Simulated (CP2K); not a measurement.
# C2H8AlFS (SMILES [CH3][Al-]([CH3])([F])[SH2+]): GFN2-xTB

Aim: the vertical ionisation energy of C2H8AlFS at GFN2-xTB, from 2 runs. 

Program for the calculation: CP2K 2026.2.

3 further runs of the same task are left out: 1 that didn't finish, 2 set aside as unsound or not needed.

## 1. Starting point

C2H8AlFS has 13 atoms, charge 0, and is taken as a singlet. As SMILES, `[CH3][Al-]([CH3])([F])[SH2+]`. The shape comes from a force field and isn't a relaxed structure. This is one conformer, not always the lowest.

Bond lengths: C1–Al2 1.990 Å, Al2–C3 1.963 Å, Al2–F4 1.782 Å, Al2–S5 2.216 Å, C1–H6 1.065 Å, C1–H7 1.149 Å, C1–H8 1.073 Å, C3–H9 1.061 Å, C3–H10 1.155 Å, C3–H11 1.110 Å, S5–H12 1.386 Å, S5–H13 1.326 Å. Some angles: C1–Al2–C3 107.4°, C1–Al2–F4 113.1°, C1–Al2–S5 110.3°, C3–Al2–F4 107.2°, C3–Al2–S5 109.7°, F4–Al2–S5 109.1°, Al2–C1–H6 110.5°, Al2–C1–H7 105.7°, Al2–C1–H8 108.3°, Al2–C3–H9 112.0°.

## 2. Energy and gradient at GFN2-xTB

Input file mol.inp:

```
&FORCE_EVAL
  METHOD QUICKSTEP
  &DFT
    CHARGE 0
    MULTIPLICITY 1
    &QS
      METHOD XTB
      EPS_DEFAULT 1.0E-10
      &XTB
        GFN_TYPE TBLITE
        &TBLITE
          METHOD GFN2
        &END TBLITE
        CHECK_ATOMIC_CHARGES F
      &END XTB
    &END QS
    ! cluster boundary conditions
    &POISSON
      PERIODIC NONE
      POISSON_SOLVER ANALYTIC
    &END POISSON
    ! SCF settings
    &SCF
      SCF_GUESS ATOMIC
      EPS_SCF 1.0E-07
      MAX_SCF 150
      ADDED_MOS 2
      &DIAGONALIZATION
        ALGORITHM STANDARD
      &END DIAGONALIZATION
      &MIXING
        METHOD DIRECT_P_MIXING
        ALPHA 0.4
      &END MIXING
      &SMEAR ON
        METHOD FERMI_DIRAC
        ELECTRONIC_TEMPERATURE [K] 300
      &END SMEAR
    &END SCF
    &PRINT
      &MOMENTS
        PERIODIC F
        REFERENCE COM
        MAX_MOMENT 1
      &END MOMENTS
      &MO ON
        ENERGIES T
        OCCUPATION_NUMBERS T
        NDIGITS 6
        &EACH
          QS_SCF 0
        &END EACH
        ADD_LAST NUMERIC
      &END MO
      &HIRSHFELD OFF
      &END HIRSHFELD
    &END PRINT
  &END DFT
  ! atoms, cell and kinds
  &SUBSYS
    &CELL
      ABC [angstrom] 16.7 16.1 16.1
      PERIODIC NONE
    &END CELL
    &COORD
      C      7.005300     6.824800     8.418150
      Al     8.224700     8.180000     7.619550
      C      9.979700     7.328900     7.395550
      F      7.697300     8.732000     6.008850
      S      8.410500     9.933600     8.961350
      H      7.330900     6.560300     9.397450
      H      5.988100     7.347000     8.527050
      H      6.911200     6.007600     7.728650
      H      9.926700     6.464100     6.782550
      H     10.385900     7.003200     8.426250
      H     10.711900     8.058100     6.990650
      H      7.627400     9.755000    10.091150
      H      9.662900    10.092400     9.367250
    &END COORD
  &END SUBSYS
  &PRINT
    &FORCES ON
    &END FORCES
  &END PRINT
&END FORCE_EVAL
&GLOBAL
  PROJECT_NAME mol
  RUN_TYPE ENERGY_FORCE
  PRINT_LEVEL MEDIUM
&END GLOBAL
```

Started as:

```bash
$ OMP_NUM_THREADS=1 cp2k.psmp -i mol.inp -o mol.out
```

What it wrote:

```text
CP2K| version string:                                       CP2K version 2026.2
[...]
 GLOBAL| Method name                                                        CP2K
[...]
 GLOBAL| Run type                                                   ENERGY_FORCE
[...]
                             - Atoms:                                         13
[...]
                             - Spherical basis functions:                     38
[...]
 Number of electrons:                                                         32
[...]
  *** SCF run converged in    17 steps ***
[...]
  Fermi energy:                                                -0.28675074401957
[...]
 TB_DIPOLE| Moment [Debye]          1.20525940       3.77990998       6.03352527
 TB_DIPOLE| Derivative [a.u.]       0.00000000       0.00000000       0.00000000
[...]
 ENERGY| Total FORCE_EVAL ( QS ) energy [hartree]            -17.422046632919670
 FORCES| Atomic forces [hartree/bohr]
 FORCES|   Atom     x               y               z               |f|
 FORCES|      1 -2.33255680E-02  4.92441359E-02 -3.04606822E-03   5.45742208E-02
 FORCES|      2 -1.71755407E-02 -5.03110737E-02 -7.19313061E-02   8.94444863E-02
 FORCES|      3  2.06445595E-02  2.49884035E-02  4.04088652E-02   5.18024569E-02
 FORCES|      4  7.81385374E-03  6.10996066E-04  3.46565397E-02   3.55317516E-02
 FORCES|      5 -1.80112930E-02  3.88476138E-02  1.60913351E-02   4.57435770E-02
 FORCES|      6 -1.27441577E-03 -1.48614474E-02  1.19683907E-02   1.91240459E-02
 FORCES|      7  1.50980645E-02 -2.10838026E-02 -1.73984315E-04   2.59327699E-02
 FORCES|      8 -1.84994935E-03 -5.54576216E-03  2.97220254E-03   6.55833656E-03
 FORCES|      9  1.19057598E-03 -8.36634856E-03 -8.63990471E-03   1.20855787E-02
 FORCES|     10 -4.54774872E-03  4.78317481E-03 -2.70558908E-02   2.78492730E-02
 FORCES|     11  1.75456428E-03 -1.34740161E-02  8.37903919E-05   1.35880324E-02
 FORCES|     12  1.94945128E-02 -1.83079543E-04 -7.41793283E-03   2.08589376E-02
 FORCES|     13  1.88384713E-04 -4.64879397E-03  1.20839633E-02   1.29487043E-02
[...]
```

It took 0.24 s on 1 thread of Arm Neoverse V2, shared host.

## 3. The doublet cation at the same level

Input file gas.inp:

```
&GLOBAL
    PROJECT gas
    RUN_TYPE ENERGY_FORCE
    PRINT_LEVEL MEDIUM
&END GLOBAL

&FORCE_EVAL
    METHOD QS
    &DFT
        CHARGE 1
        MULTIPLICITY 2
        LSD T
        &QS
            METHOD XTB
            EPS_DEFAULT 1.0E-10
            &XTB
                GFN_TYPE TBLITE
                &TBLITE
                    METHOD GFN2
                &END TBLITE
                CHECK_ATOMIC_CHARGES F
            &END XTB
        &END QS
        &POISSON
            PERIODIC NONE
            POISSON_SOLVER ANALYTIC
        &END POISSON
        &SCF
            SCF_GUESS ATOMIC
            EPS_SCF 1.0E-07
            MAX_SCF 150
            ADDED_MOS 2
            &DIAGONALIZATION
                ALGORITHM STANDARD
            &END DIAGONALIZATION
            &MIXING
                METHOD DIRECT_P_MIXING
                ALPHA 0.4
            &END MIXING
            &SMEAR ON
                METHOD FERMI_DIRAC
                ELECTRONIC_TEMPERATURE [K] 300
            &END SMEAR
        &END SCF
        &PRINT
            &MOMENTS
                PERIODIC F
                REFERENCE COM
                MAX_MOMENT 1
            &END MOMENTS
            &MO ON
                ENERGIES T
                OCCUPATION_NUMBERS T
                NDIGITS 6
                &EACH
                    QS_SCF 0
                &END EACH
                ADD_LAST NUMERIC
            &END MO
            &HIRSHFELD OFF
            &END HIRSHFELD
        &END PRINT
    &END DFT
    &SUBSYS
        &CELL
            ABC 16.7 16.1 16.1
            PERIODIC NONE
        &END CELL
        &COORD
            C      7.005300     6.824800     8.418150
            Al     8.224700     8.180000     7.619550
            C      9.979700     7.328900     7.395550
            F      7.697300     8.732000     6.008850
            S      8.410500     9.933600     8.961350
            H      7.330900     6.560300     9.397450
            H      5.988100     7.347000     8.527050
            H      6.911200     6.007600     7.728650
            H      9.926700     6.464100     6.782550
            H     10.385900     7.003200     8.426250
            H     10.711900     8.058100     6.990650
            H      7.627400     9.755000    10.091150
            H      9.662900    10.092400     9.367250
        &END COORD
    &END SUBSYS
    &PRINT
        &FORCES ON
        &END FORCES
    &END PRINT
&END FORCE_EVAL
```

Started as:

```bash
$ OMP_NUM_THREADS=1 cp2k.psmp gas.inp > gas.out
```

What it wrote:

```text
CP2K| version string:                                       CP2K version 2026.2
[...]
 GLOBAL| Method name                                                        CP2K
[...]
 GLOBAL| Run type                                                   ENERGY_FORCE
[...]
                             - Atoms:                                         13
[...]
                             - Spherical basis functions:                     38
[...]
 Number of electrons:                                                         16
[...]
  *** SCF run converged in    20 steps ***
[...]
  Fermi energy:                                                -0.56980386079261
[...]
 TB_DIPOLE| Moment [Debye]          2.07609564      -1.08550992       6.68087125
 TB_DIPOLE| Derivative [a.u.]       0.00000000       0.00000000       0.00000000
[...]
 ENERGY| Total FORCE_EVAL ( QS ) energy [hartree]            -16.973864152633997
 FORCES| Atomic forces [hartree/bohr]
 FORCES|   Atom     x               y               z               |f|
 FORCES|      1 -3.55269332E-02  2.16087644E-02  4.25463300E-03   4.17995644E-02
 FORCES|      2 -2.35458851E-02 -8.58282997E-03 -7.52256251E-02   7.92904051E-02
 FORCES|      3  4.10880555E-02  2.38793779E-03  3.86031523E-02   5.64281306E-02
 FORCES|      4  1.32631889E-02 -8.88166836E-03  4.82027136E-02   5.07769417E-02
 FORCES|      5 -1.87892656E-02  3.15043015E-02  1.15291403E-02   3.84509894E-02
 FORCES|      6  6.63770110E-03 -9.41635941E-03  1.18824199E-02   1.65504925E-02
 FORCES|      7  2.10642404E-02 -1.19881283E-02 -5.68889410E-03   2.48954004E-02
 FORCES|      8  6.49564971E-04 -5.68030851E-03 -2.66920513E-03   6.30971437E-03
 FORCES|      9 -3.46515014E-03 -9.77186866E-03 -1.13701598E-02   1.53875670E-02
 FORCES|     10 -1.17248897E-02  7.13992057E-03 -2.41832444E-02   2.78079272E-02
 FORCES|     11 -9.01125392E-03 -6.18277694E-03 -5.76479278E-04   1.09435715E-02
 FORCES|     12  1.78643582E-02  8.53334728E-04 -6.55269812E-03   1.90473443E-02
 FORCES|     13  1.49626876E-03 -2.99031878E-03  1.17942468E-02   1.22590817E-02
[...]
```

Run time: 0.28 s. Hardware: 1 thread of Arm Neoverse V2, shared host.

## 4. Summary of results

At GFN2-xTB:

| quantity | value |
| --- | --- |
| singlet C2H8AlFS: total energy | -17.42205 Eh |
| singlet C2H8AlFS: dipole moment (from atomic charges alone) | 7.22 D |
| singlet C2H8AlFS: HOMO energy | -9.16 eV |
| singlet C2H8AlFS: LUMO energy | -6.92 eV |
| singlet C2H8AlFS: HOMO–LUMO gap | 2.23 eV |
| singlet C2H8AlFS: largest force on an atom | 4.599 eV/Å |
| doublet cation: total energy | -16.97386 Eh |
| doublet cation: HOMO energy (highest over α and β) | -15.75 eV |
| doublet cation: LUMO energy (lowest over α and β) | -15.26 eV |
| doublet cation: largest force on an atom | 4.077 eV/Å |
| vertical ionisation energy (to the doublet cation) | 12.196 eV |

What this shows: The vertical ionisation energy comes to 12.20 eV (1177 kJ/mol). The largest force (singlet C2H8AlFS) is 4.60 eV/Å: the shape isn't a stationary point for this species at this level. xTB total energies overstate such differences by several eV unless an empirical shift is taken off; none is applied here. The dipole (singlet C2H8AlFS) comes from point charges on the atoms alone, without atomic dipoles, so it is partial.
